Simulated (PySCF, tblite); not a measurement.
# C3H7BCl2Si2: geometry, infrared bands and NMR shifts

Wanted: the infrared bands and NMR shifts of C3H7BCl2Si2 (`C#C[C@@H]([SiH3])[SiH2]B(Cl)Cl`), by calculation.

The runs use tblite 0.8.0 and PySCF 2.14.0, with density-fitted response routines of our own; the level of theory stands in each step. All values are computed, except where a source is named. Atoms count from 0, in the outputs and in this text.

## (1) Starting geometry

15 atoms, charge 0, multiplicity 1; geometry from: force field or distance geometry start.

Bonds of the start (Å): C0–C1 1.20, C1–C2 1.45, C2–Si3 1.88, C2–Si4 1.84, Si4–B5 1.96, B5–Cl6 1.87, B5–Cl7 1.85, C0–H8 1.07, C2–H9 1.10, Si3–H10 1.46, Si3–H11 1.47, Si3–H12 1.47, Si4–H13 1.45, Si4–H14 1.48.

## (2) Optimising the geometry with GFN2-xTB

What the job is given:

```
{"job": {"kind": "relax", "xc": "GFN2-xTB", "basis": "xTB"}, "charge": 0, "multiplicity": 1}
C     -2.050200    -2.009300     0.186800
C     -1.269300    -1.123100    -0.027100
C     -0.291700    -0.086200    -0.279700
Si    -1.217900     1.518400    -0.572400
Si     0.995600     0.030600     1.027100
B      2.682900    -0.487300     0.172700
Cl     3.796000     0.939500    -0.287400
Cl     2.529500    -1.873100    -1.041900
H     -2.771800    -2.780000     0.364100
H      0.184900    -0.330700    -1.240900
H     -0.301800     2.616900    -0.887300
H     -2.038900     1.924000     0.582700
H     -2.079400     1.312000    -1.739700
H      1.088400     1.337700     1.645300
H      0.739200    -0.981300     2.075400
```

Run with:

```console
$ OMP_NUM_THREADS=1 python probes_run.py task.json out
```

One launch serves the whole session: the jobs run in the order shown.

What it wrote:

```text
step      E/eV     max force
  0    -645.58647    2.459
  1    -645.86125    1.789
  2    -645.99982    4.814
  3    -646.00171    4.320
  4    -646.12496    0.887
  5    -646.14951    0.536
  6    -646.18712    0.994
  7    -646.21095    0.679
  8    -646.22207    0.319
  9    -646.22895    0.246
 10    -646.23331    0.309
 11    -646.23695    0.218
 12    -646.24061    0.194
 13    -646.24456    0.192
 14    -646.24808    0.194
 15    -646.25049    0.115
 16    -646.25193    0.098
 17    -646.25303    0.088
 18    -646.25441    0.119
 19    -646.25665    0.166
 20    -646.25983    0.175
 21    -646.26301    0.137
 22    -646.26517    0.125
 23    -646.26671    0.114
 24    -646.26838    0.116
 25    -646.27041    0.131
 26    -646.27235    0.118
 27    -646.27374    0.128
 28    -646.27476    0.113
 29    -646.27577    0.096
 30    -646.27679    0.080
 31    -646.27746    0.057
 32    -646.27779    0.054
 33    -646.27808    0.056
 34    -646.27851    0.066
 35    -646.27914    0.076
 36    -646.27982    0.078
 37    -646.28038    0.059
 38    -646.28080    0.050
 39    -646.28119    0.050
 40    -646.28162    0.046
 41    -646.28205    0.050
 42    -646.28237    0.041
 43    -646.28261    0.036
 44    -646.28284    0.040
 45    -646.28308    0.039
 46    -646.28331    0.047
 47    -646.28351    0.043
 48    -646.28367    0.029
 49    -646.28383    0.037
 50    -646.28402    0.038
 51    -646.28421    0.030
 52    -646.28433    0.022
 53    -646.28438    0.017
 54    -646.28441    0.015
 55    -646.28445    0.016
 56    -646.28449    0.017
 57    -646.28455    0.019
 58    -646.28460    0.014
 59    -646.28464    0.013
 60    -646.28467    0.015
 61    -646.28471    0.023
 62    -646.28477    0.032
 63    -646.28487    0.037
 64    -646.28500    0.033
 65    -646.28513    0.027
 66    -646.28526    0.030
 67    -646.28540    0.048
 68    -646.28560    0.056
 69    -646.28583    0.044
 70    -646.28600    0.030
 71    -646.28608    0.026
 72    -646.28614    0.025
 73    -646.28625    0.035
 74    -646.28639    0.036
 75    -646.28651    0.024
 76    -646.28657    0.020
 77    -646.28661    0.014
 78    -646.28665    0.018
 79    -646.28673    0.029
 80    -646.28685    0.035
 81    -646.28695    0.032
 82    -646.28702    0.025
 83    -646.28709    0.026
 84    -646.28722    0.046
 85    -646.28751    0.091
 86    -646.28806    0.126
 87    -646.28897    0.209
 88    -646.28999    0.148
 89    -646.29077    0.065
 90    -646.29137    0.056
 91    -646.29161    0.045
 92    -646.29199    0.040
 93    -646.29368    0.076
 94    -646.29459    0.141
 95    -646.29575    0.091
 96    -646.29698    0.089
 97    -646.29730    0.079
 98    -646.29776    0.052
 99    -646.29834    0.046
100    -646.29904    0.050
101    -646.29973    0.051
102    -646.30095    0.066
103    -646.30234    0.064
104    -646.29638    0.317
105    -646.30325    0.082
106    -646.30371    0.062
107    -646.30450    0.064
108    -646.30504    0.206
109    -646.30627    0.077
110    -646.30723    0.068
111    -646.30933    0.190
112    -646.31118    0.078
113    -646.31331    0.134
114    -646.31491    0.271
115    -646.31792    0.133
116    -646.31970    0.129
117    -646.32048    0.219
118    -646.32208    0.149
119    -646.32322    0.071
120    -646.32457    0.070
121    -646.32571    0.063
122    -646.32630    0.073
123    -646.32671    0.065
124    -646.32709    0.050
125    -646.32761    0.055
126    -646.32814    0.057
127    -646.32860    0.064
128    -646.32913    0.057
129    -646.32952    0.042
130    -646.32981    0.031
131    -646.33005    0.035
132    -646.33030    0.042
133    -646.33061    0.047
134    -646.33103    0.048
135    -646.33145    0.057
136    -646.33176    0.062
137    -646.33200    0.052
138    -646.33227    0.039
139    -646.33261    0.048
140    -646.33296    0.048
141    -646.33324    0.031
142    -646.33341    0.025
143    -646.33356    0.031
144    -646.33376    0.035
145    -646.33402    0.038
146    -646.33429    0.034
147    -646.33453    0.034
148    -646.33473    0.032
149    -646.33494    0.033
150    -646.33514    0.042
151    -646.33533    0.035
152    -646.33547    0.035
153    -646.33560    0.031
154    -646.33580    0.037
155    -646.33607    0.037
156    -646.33633    0.037
157    -646.33651    0.045
158    -646.33667    0.034
159    -646.33685    0.030
160    -646.33711    0.031
161    -646.33743    0.038
162    -646.33768    0.037
163    -646.33795    0.035
164    -646.33822    0.058
165    -646.33859    0.059
166    -646.33888    0.060
167    -646.33927    0.048
168    -646.33959    0.043
169    -646.34002    0.046
170    -646.34024    0.050
171    -646.34053    0.050
172    -646.34078    0.045
173    -646.34104    0.049
174    -646.34123    0.043
175    -646.34146    0.037
176    -646.34161    0.027
177    -646.34174    0.025
178    -646.34188    0.030
179    -646.34204    0.035
180    -646.34225    0.050
181    -646.34252    0.049
182    -646.34283    0.041
183    -646.34314    0.040
184    -646.34337    0.043
185    -646.34355    0.027
186    -646.34366    0.029
187    -646.34378    0.027
188    -646.34388    0.035
189    -646.34400    0.036
190    -646.34408    0.024
191    -646.34414    0.022
192    -646.34419    0.018
193    -646.34423    0.018
194    -646.34428    0.019
195    -646.34436    0.023
196    -646.34452    0.035
197    -646.34487    0.061
198    -646.34564    0.114
199    -646.34703    0.174
200    -646.34926    0.163
201    -646.34189    0.491
202    -646.35246    0.168
203    -646.35473    0.059
204    -646.35605    0.118
205    -646.35652    0.239
206    -646.35869    0.081
207    -646.36011    0.099
208    -646.36206    0.055
209    -646.36237    0.147
210    -646.36284    0.139
211    -646.36324    0.143
212    -646.36364    0.042
213    -646.36382    0.045
214    -646.36412    0.050
215    -646.36435    0.027
216    -646.36451    0.039
217    -646.36462    0.044
218    -646.36473    0.029
219    -646.36485    0.025
220    -646.36498    0.059
221    -646.36512    0.054
222    -646.36524    0.052
223    -646.36535    0.037
224    -646.36551    0.043
225    -646.36563    0.064
226    -646.36583    0.041
227    -646.36597    0.040
228    -646.36611    0.037
229    -646.36627    0.067
230    -646.36649    0.060
231    -646.36674    0.052
232    -646.36697    0.050
233    -646.36716    0.066
234    -646.36729    0.063
235    -646.36741    0.038
236    -646.36749    0.019
237    -646.36756    0.020
238    -646.36763    0.024
239    -646.36769    0.013
240    -646.36773    0.013
241    -646.36776    0.024
242    -646.36779    0.016
243    -646.36781    0.005
```

Step by step: (not every step is listed)

```csv
step,energy from step 0 (eV),largest force (eV/Å)
0,0.0000,2.4594
1,-0.2748,1.7892
2,-0.4134,4.8136
3,-0.4152,4.3198
4,-0.5385,0.8870
5,-0.5630,0.5359
6,-0.6007,0.9939
7,-0.6245,0.6793
8,-0.6356,0.3191
31,-0.6910,0.0571
54,-0.6979,0.0151
77,-0.7001,0.0145
100,-0.7126,0.0498
123,-0.7402,0.0655
146,-0.7478,0.0340
169,-0.7536,0.0464
192,-0.7577,0.0180
215,-0.7779,0.0275
238,-0.7812,0.0236
239,-0.7812,0.0135
240,-0.7813,0.0133
241,-0.7813,0.0244
242,-0.7813,0.0164
243,-0.7813,0.0052
```

Distances of close pairs at the start and the end, largest changes first:

```csv
bond,before (Å),after (Å),change (Å)
B5–Cl6,1.867,1.721,-0.146
B5–Cl7,1.849,1.724,-0.126
C2–Si4,1.838,1.924,+0.086
C2–Si3,1.876,1.916,+0.040
Si4–B5,1.961,1.987,+0.026
C0–H8,1.071,1.049,-0.022
Si4–H13,1.449,1.469,+0.020
Si3–H11,1.474,1.462,-0.013
```

The final coordinates are the input of the step that follows.

## (3) Harmonic vibrations with GFN2-xTB

What the job is given:

```
{"job": {"kind": "ir", "xc": "GFN2-xTB", "basis": "xTB"}, "charge": 0, "multiplicity": 1}
C     -2.616174    -1.552357     0.639023
C     -1.622687    -1.056293     0.188397
C     -0.442616    -0.435754    -0.348503
Si    -0.848241     1.340010    -0.941271
Si     0.989994    -0.519972     0.932797
B      2.599429     0.313176     0.117200
Cl     3.267123     1.786742     0.703881
Cl     3.367977    -0.383045    -1.259542
H     -3.480251    -2.001973     1.027373
H     -0.127348    -1.013624    -1.224444
H      0.370866     1.889086    -1.547507
H     -1.264097     2.155508     0.198070
H     -1.916654     1.282618    -1.939816
H      0.538884     0.144770     2.162974
H      1.179382    -1.940901     1.269455
```

What it wrote:

```text
mode    cm-1     km/mol
  1      14.8      0.02
  2      28.7      0.17
  3      52.4      0.49
  4     110.7      0.02
  5     119.6      0.09
  6     137.1      1.14
  7     156.2      0.55
  8     178.3      0.16
  9     236.7      8.46
 10     332.8      9.95
 11     351.6      1.18
 12     366.6      1.64
 13     414.4      3.62
 14     448.6     29.57
 15     496.5     18.12
 16     534.8     41.66
 17     554.5     19.73
 18     618.2     54.15
 19     620.8     48.60
 20     683.4    288.23
 21     689.3     18.20
 22     710.5     57.23
 23     772.4    200.25
 24     781.5    155.89
 25     787.9    308.79
 26     801.5    306.21
 27     821.1     33.36
 28     847.7     26.20
 29    1032.0     52.64
 30    1037.9     44.51
 31    1173.9     28.13
 32    2196.7    321.84
 33    2221.6    236.77
 34    2229.9    294.57
 35    2267.3    272.93
 36    2272.8    110.49
 37    2284.5    280.30
 38    2900.9     33.67
 39    3397.1      3.96
```

Which atoms move in the most intense modes:

```csv
cm⁻¹,km/mol,atoms
683,288.2,"H14 43 %, H13 27 %, Si4 16 %"
788,308.8,"H10 37 %, H12 33 %, H11 17 %"
802,306.2,"H13 42 %, H14 41 %"
2197,321.8,H14 89 %
2222,236.8,"H10 85 %, H13 12 %"
2230,294.6,"H13 77 %, H10 11 %"
2267,272.9,H12 82 %
2284,280.3,H11 93 %
```

## (4) Nuclear shieldings: PBE0/pcSseg-1

Settings changed since step 3:

```diff
@@ -1,2 +1,2 @@
-{"job": {"kind": "ir", "xc": "GFN2-xTB", "basis": "xTB"}, "charge": 0, "multiplicity": 1}
+{"job": {"kind": "nmr", "xc": "PBE0", "basis": "pcSseg-1"}, "charge": 0, "multiplicity": 1}
 C     -2.616174    -1.552357     0.639023
```

With the program's defaults for keys left out, this is: GIAO PBE0/pcSseg-1 NMR shielding, non-relativistic, gas phase.

What it wrote:

```text
coarse grid: 15184 points
cycle   1  E = -1641.8680392273  dE =  8.254e-01  |g| = 4.219e-01  |ddm| = 3.790e+00
cycle   2  E = -1641.8502064430  dE =  1.783e-02  |g| = 4.864e-01  |ddm| = 1.084e+00
cycle   3  E = -1641.9156202342  dE = -6.541e-02  |g| = 7.500e-02  |ddm| = 6.327e-01
cycle   4  E = -1641.9169088293  dE = -1.289e-03  |g| = 3.798e-02  |ddm| = 1.094e-01
cycle   5  E = -1641.9172194599  dE = -3.106e-04  |g| = 1.728e-02  |ddm| = 4.176e-02
cycle   6  E = -1641.9172913409  dE = -7.188e-05  |g| = 4.002e-03  |ddm| = 1.710e-02
cycle   7  E = -1641.9172956266  dE = -4.286e-06  |g| = 8.227e-04  |ddm| = 4.329e-03
final grid: 129784 points
cycle   8  E = -1641.9598151451  dE = -3.252e-05  |g| = 5.605e-03  |ddm| = 3.870e-02
cycle   9  E = -1641.9598127213  dE =  2.424e-06  |g| = 5.955e-03  |ddm| = 1.211e-02
cycle  10  E = -1641.9598218790  dE = -9.158e-06  |g| = 1.515e-03  |ddm| = 7.092e-03
cycle  11  E = -1641.9598223235  dE = -4.445e-07  |g| = 6.871e-04  |ddm| = 1.681e-03
cycle  12  E = -1641.9598224393  dE = -1.158e-07  |g| = 9.424e-05  |ddm| = 5.158e-04
cycle  13  E = -1641.9598224413  dE = -1.971e-09  |g| = 2.388e-05  |ddm| = 1.200e-04
cycle  14  E = -1641.9598224415  dE = -1.542e-10  |g| = 7.197e-06  |ddm| = 4.018e-05
converged SCF energy = -1641.9598224415

GIAO shielding tensors (ppm)
atom      isotropic    diamagn.    paramagn.     s11        s22        s33       span
  0 C      112.982     258.186    -145.203     39.586     47.484    251.877    212.291
  1 C       99.513     258.209    -158.696     -3.776      5.605    296.710    300.486
  2 C      192.714     253.988     -61.274    176.612    185.131    216.398     39.786
  3 Si     412.810     879.024    -466.213    376.949    399.525    461.956     85.008
  4 Si     408.014     878.736    -470.722    374.289    407.814    441.939     67.650
  5 B       26.920     195.852    -168.931    -38.673     22.191     97.243    135.917
  6 Cl     537.958    1147.165    -609.207    149.367    579.951    884.555    735.188
  7 Cl     564.110    1147.609    -583.499    181.634    598.622    912.074    730.441
  8 H       30.236      34.205      -3.969     24.806     24.880     41.022     16.217
  9 H       30.133      29.906       0.227     24.679     29.098     36.624     11.945
 10 H       27.877      29.225      -1.348     23.562     28.127     31.943      8.381
 11 H       27.726      28.766      -1.040     24.862     26.072     32.244      7.381
 12 H       27.489      28.254      -0.765     23.899     25.294     33.274      9.375
 13 H       27.618      28.527      -0.908     24.592     26.487     31.777      7.185
 14 H       27.276      27.933      -0.656     24.406     25.555     31.867      7.462
```

Run time: 88 s. Hardware: 1 thread of Intel Xeon at 2.50GHz, shared host; peak memory 0.9 GiB.

Shifts follow as δ = σ(reference) − σ, with reference shieldings (ppm) from runs at the same level and on the same kind of geometry: 1H TMS 31.72, 13C TMS 186.9, 29Si TMS 349.2, 11B BF3·OEt2 100.1, 35Cl HCl 950. The references are single molecules in the gas phase. Atoms listed in one row are averaged.

```csv
atoms,environment,σ (ppm),δ (ppm),δ scaled to CDCl3
C1,alkyne carbon,99.5,87.4,83.4
C0,terminal alkyne carbon,113.0,73.9,70.3
C2,propargylic sp3 CH bonded to 2 Si,192.7,-5.8,-7.6
H14,"hydrogen on a silicon bonded to C, B",27.28,4.44,–
H13,"hydrogen on a silicon bonded to C, B",27.62,4.10,–
"H10, H11, H12",hydrogen on a silicon bonded to C,27.70,4.02,–
H9,hydrogen on a propargylic sp3 CH bonded to 2 Si,30.13,1.58,1.60
H8,hydrogen on a terminal alkyne carbon,30.24,1.48,1.50
Si4,"silicon bonded to C, B, 2 H",408.0,-58.9,–
Si3,"silicon bonded to C, 3 H",412.8,-63.7,–
B5,"boron bonded to 2 Cl, Si",26.9,73.1,–
"Cl6, Cl7",chlorine bonded to B,551,399,–
```

The scaled column applies a straight-line fit of computed shieldings to shifts measured in CDCl3, with any fitted terms for Cl, Br or S neighbours (root-mean-square error 0.16 ppm for H, 1.9 ppm for C).

The run also stored atomic charges by several schemes (e):

```csv
atoms,Mulliken,IAO,Hirshfeld,ESP fit
C0,-0.39,-0.27,-0.13,-0.50
C1,0.30,-0.03,-0.05,0.15
C2,-0.83,-0.64,-0.17,-0.45
Si3,0.54,0.62,0.32,0.38
Si4,0.60,0.62,0.25,0.30
B5,0.07,-0.13,0.08,0.12
"Cl6, Cl7",-0.14,-0.01,-0.04,-0.08
```

Mayer bond orders: C0–C1 2.49, C1–C2 1.02, C2–Si3 0.86, C2–Si4 0.84, Si4–B5 0.86, B5–Cl6 1.18, B5–Cl7 1.17.

## (5) Outcome

| quantity | value |
| --- | --- |
| strongest single infrared mode (GFN2-xTB) | 2197 cm⁻¹, 322 km/mol |
| zero-point energy (GFN2-xTB) | 51.0 kcal/mol |
| 13C shifts against TMS (PBE0/pcSseg-1) | 87.4, 73.9, -5.8 ppm |
| 1H shifts against TMS (PBE0/pcSseg-1, means over atoms taken as alike) | 4.44, 4.10, 4.02, 1.58, 1.48 ppm |
| 29Si shifts against TMS (PBE0/pcSseg-1) | -58.9, -63.7 ppm |
| 11B shifts against BF3·OEt2 (PBE0/pcSseg-1) | 73.1 ppm |
| 35Cl shifts against HCl (PBE0/pcSseg-1, means over atoms taken as alike) | 399 ppm |

What this shows: The optimisation took 243 steps and gained 0.781 eV; among the close pairs (by a distance rule), B5–Cl6 changed most, from 1.867 to 1.721 Å. All 39 modes are real, so the xTB geometry is a minimum. The strongest single mode, at 2197 cm⁻¹, moves mainly H14. Unscaled tight-binding wavenumbers are off by several per cent, some by more. Its intensities can rank the bands wrongly. At PBE0/pcSseg-1: The widest tensor belongs to Cl6, Cl7: span 733 ppm, with a paramagnetic part of -596 ppm.
